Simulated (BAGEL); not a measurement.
# C2H6Ge (SMILES C=[CH][GeH3]) at HF/6-31G(d) (density fitting with qzvpp-jkfit, spherical functions)

Aim: the energy change on altering one bond length of C2H6Ge at HF/6-31G* (density fitting with qzvpp-jkfit, spherical functions), from 2 runs. 

The calculation is run with BAGEL 1.2.2.

5 further runs of the same task are left out: 5 that didn't finish. Runs told in other sessions of the task aren't counted.

## Step 1: The molecule

The species is C2H6Ge (9 atoms), meant as a singlet with charge 0. SMILES: `C=[CH][GeH3]`. The shape is that of a PBE0-D4/def2-TZVP optimisation.

Bond lengths: C1–C2 1.327 Å, C2–Ge3 1.938 Å, C1–H4 1.086 Å, C1–H5 1.087 Å, C2–H6 1.088 Å, Ge3–H7 1.539 Å, Ge3–H8 1.538 Å, Ge3–H9 1.539 Å. Some angles: C1–C2–Ge3 123.1°, C1–C2–H6 118.8°, Ge3–C2–H6 118.1°, C2–C1–H4 122.0°, C2–C1–H5 121.9°, C2–Ge3–H7 110.6°, C2–Ge3–H8 108.6°, C2–Ge3–H9 110.6°, H4–C1–H5 116.1°, H7–Ge3–H8 109.5°.

## Step 2: A single-point energy at HF/6-31G(d) (density fitting with qzvpp-jkfit, spherical functions)

The input, calc.json:

```json
{ "bagel": [

{
  "title": "molecule",
  "basis": "6-31gs.json",
  "df_basis": "qzvpp-jkfit",
  "angstrom": true,
  "geometry": [
    { "atom": "C", "xyz": [      -0.771400,       0.825400,      -1.091100 ] },
    { "atom": "C", "xyz": [       0.063900,       0.755000,      -0.061900 ] },
    { "atom": "Ge", "xyz": [       0.543400,      -0.913900,       0.798700 ] },
    { "atom": "H", "xyz": [      -1.239200,      -0.059100,      -1.514400 ] },
    { "atom": "H", "xyz": [      -1.027000,       1.772100,      -1.559600 ] },
    { "atom": "H", "xyz": [       0.503100,       1.673900,       0.320600 ] },
    { "atom": "H", "xyz": [       2.061800,      -1.150800,       0.712600 ] },
    { "atom": "H", "xyz": [      -0.196900,      -2.060900,       0.091100 ] },
    { "atom": "H", "xyz": [       0.150900,      -0.888300,       2.286800 ] }
  ]
},

{ "title": "hf" },

{ "title": "print", "file": "orbitals.molden", "orbitals": true }

]}
```

The basis set 6-31G* is read from a file made from the Basis Set Exchange's data (not shown).

On the command line:

```console
$ BAGEL_NUM_THREADS=1 BAGEL calc.json > calc.out
```

Standard output:

```text
* using 1 threads per process

  ===============================================================
  ===============================================================

  *** Geometry ***

  { "atom" : "C", "xyz" : [     -1.457735,      1.559780,     -2.061880 ] },
  { "atom" : "C", "xyz" : [      0.120753,      1.426743,     -0.116974 ] },
  { "atom" : "Ge", "xyz" : [      1.026877,     -1.727021,      1.509324 ] },
  { "atom" : "H", "xyz" : [     -2.341749,     -0.111683,     -2.861801 ] },
  { "atom" : "H", "xyz" : [     -1.940749,      3.348784,     -2.947217 ] },
  { "atom" : "H", "xyz" : [      0.950721,      3.163213,      0.605846 ] },
  { "atom" : "H", "xyz" : [      3.896237,     -2.174697,      1.346619 ] },
  { "atom" : "H", "xyz" : [     -0.372087,     -3.894537,      0.172154 ] },
  { "atom" : "H", "xyz" : [      0.285160,     -1.678644,      4.321426 ] },

  Number of auxiliary basis functions:      524

  Since a DF basis is specified, we compute 2- and 3-index integrals:
    o Being stored without compression. Storage requirement is 0.022 GB

  Number of basis functions:       72
  Number of electrons      :       50

    * METHOD: MOLECULE                             0.26

  *** RHF ***

  === Nuclear Repulsion ===
   173.1679855131

      * DIIS with orbital gradients will be used.

  === RHF iteration (6-31gs.json) ===
      0      -2154.18649659          0.01288005           0.07
      1      -2154.25062784          0.00460758           0.06
      2      -2154.25901534          0.00140184           0.06
      3      -2154.25986898          0.00023956           0.06
      4      -2154.25988708          0.00005368           0.06
      5      -2154.25988877          0.00000710           0.06
      6      -2154.25988883          0.00000277           0.06
      7      -2154.25988883          0.00000106           0.06
      8      -2154.25988883          0.00000039           0.06
      9      -2154.25988883          0.00000010           0.06
     10      -2154.25988883          0.00000004           0.06
     11      -2154.25988883          0.00000001           0.06
     12      -2154.25988883          0.00000000           0.06
    * SCF iteration converged.

    * Permanent dipole moment:
           (    0.088389,    -0.201813,     0.141093) a.u.

    * METHOD: HF                                   0.99

    * METHOD: PRINT                                0.01

  ===============================================================
```

Wall time 1.4 s (1 thread of Arm Neoverse V2, shared host).

## Step 3: The distorted shape

The input, calc.json:

```json
{ "bagel": [

{
  "title": "molecule",
  "basis": "6-31gs.json",
  "df_basis": "qzvpp-jkfit",
  "angstrom": true,
  "geometry": [
    { "atom": "C", "xyz": [   -1.122774,    0.090250,   -1.397113 ] },
    { "atom": "C", "xyz": [   -0.287474,    0.019850,   -0.367913 ] },
    { "atom": "Ge", "xyz": [    0.192026,   -1.649050,    0.492687 ] },
    { "atom": "H", "xyz": [   -1.590574,   -0.794250,   -1.820413 ] },
    { "atom": "H", "xyz": [   -1.378374,    1.036950,   -1.865613 ] },
    { "atom": "H", "xyz": [    0.503100,    1.673900,    0.320600 ] },
    { "atom": "H", "xyz": [    1.710426,   -1.885950,    0.406587 ] },
    { "atom": "H", "xyz": [   -0.548274,   -2.796050,   -0.214913 ] },
    { "atom": "H", "xyz": [   -0.200474,   -1.623450,    1.980787 ] }
  ]
},
{ "title": "hf" },
{ "title": "print", "file": "orbitals.molden", "orbitals": true }

]}
```

The basis set 6-31G* is read from a file made from the Basis Set Exchange's data (not shown).

On the command line:

```console
$ BAGEL_NUM_THREADS=1 BAGEL calc.json > calc.out
```

Standard output:

```text
* using 1 threads per process

  ===============================================================
  ===============================================================

  *** Geometry ***

  { "atom" : "C", "xyz" : [     -2.121735,      0.170548,     -2.640161 ] },
  { "atom" : "C", "xyz" : [     -0.543247,      0.037511,     -0.695255 ] },
  { "atom" : "Ge", "xyz" : [      0.362877,     -3.116253,      0.931043 ] },
  { "atom" : "H", "xyz" : [     -3.005749,     -1.500915,     -3.440082 ] },
  { "atom" : "H", "xyz" : [     -2.604749,      1.959552,     -3.525498 ] },
  { "atom" : "H", "xyz" : [      0.950721,      3.163213,      0.605846 ] },
  { "atom" : "H", "xyz" : [      3.232237,     -3.563929,      0.768338 ] },
  { "atom" : "H", "xyz" : [     -1.036088,     -5.283769,     -0.406127 ] },
  { "atom" : "H", "xyz" : [     -0.378841,     -3.067876,      3.743145 ] },

  Number of auxiliary basis functions:      524

  Since a DF basis is specified, we compute 2- and 3-index integrals:
    o Being stored without compression. Storage requirement is 0.022 GB

  Number of basis functions:       72
  Number of electrons      :       50

    * METHOD: MOLECULE                             0.24

  *** RHF ***

  === Nuclear Repulsion ===
   169.9509636301

      * DIIS with orbital gradients will be used.

  === RHF iteration (6-31gs.json) ===
      0      -2154.03356756          0.01259853           0.06
      1      -2154.09986986          0.00548194           0.05
      2      -2154.11238132          0.00181172           0.05
      3      -2154.11412010          0.00045246           0.06
      4      -2154.11423123          0.00017938           0.06
      5      -2154.11425820          0.00004293           0.05
      6      -2154.11426018          0.00001963           0.05
      7      -2154.11426043          0.00000736           0.05
      8      -2154.11426048          0.00000137           0.05
      9      -2154.11426048          0.00000042           0.06
     10      -2154.11426048          0.00000013           0.06
     11      -2154.11426048          0.00000004           0.06
     12      -2154.11426048          0.00000002           0.06
     13      -2154.11426048          0.00000001           0.06
    * SCF iteration converged.

    * Permanent dipole moment:
           (    0.328850,     0.335949,     0.344786) a.u.

    * METHOD: HF                                   0.96

    * METHOD: PRINT                                0.01

  ===============================================================
```

It took 1.4 s on 1 thread of Arm Neoverse V2, shared host.

## Step 4: Outcome

Level: HF/6-31G* (density fitting with qzvpp-jkfit, spherical functions).

| quantity | value |
| --- | --- |
| first shape: total energy | -2154.25989 Eh |
| first shape: dipole moment | 0.66 D |
| first shape: HOMO energy | -10.19 eV |
| first shape: LUMO energy | 4.10 eV |
| first shape: HOMO–LUMO gap | 14.29 eV |
| distorted shape: total energy | -2154.11426 Eh |
| distorted shape: dipole moment | 1.48 D |
| distorted shape: HOMO energy | -9.88 eV |
| distorted shape: LUMO energy | 2.01 eV |
| distorted shape: HOMO–LUMO gap | 11.88 eV |
| energy change with the C2–H6 bond stretched from 1.088 to 1.958 Å | 3.963 eV |

With the C2–H6 bond stretched from 1.088 to 1.958 Å the energy rises by 3.96 eV (382 kJ/mol). The first shape isn't relaxed at this level, so the change isn't measured from a minimum. A restricted reference can't describe the breaking bond well at this length.
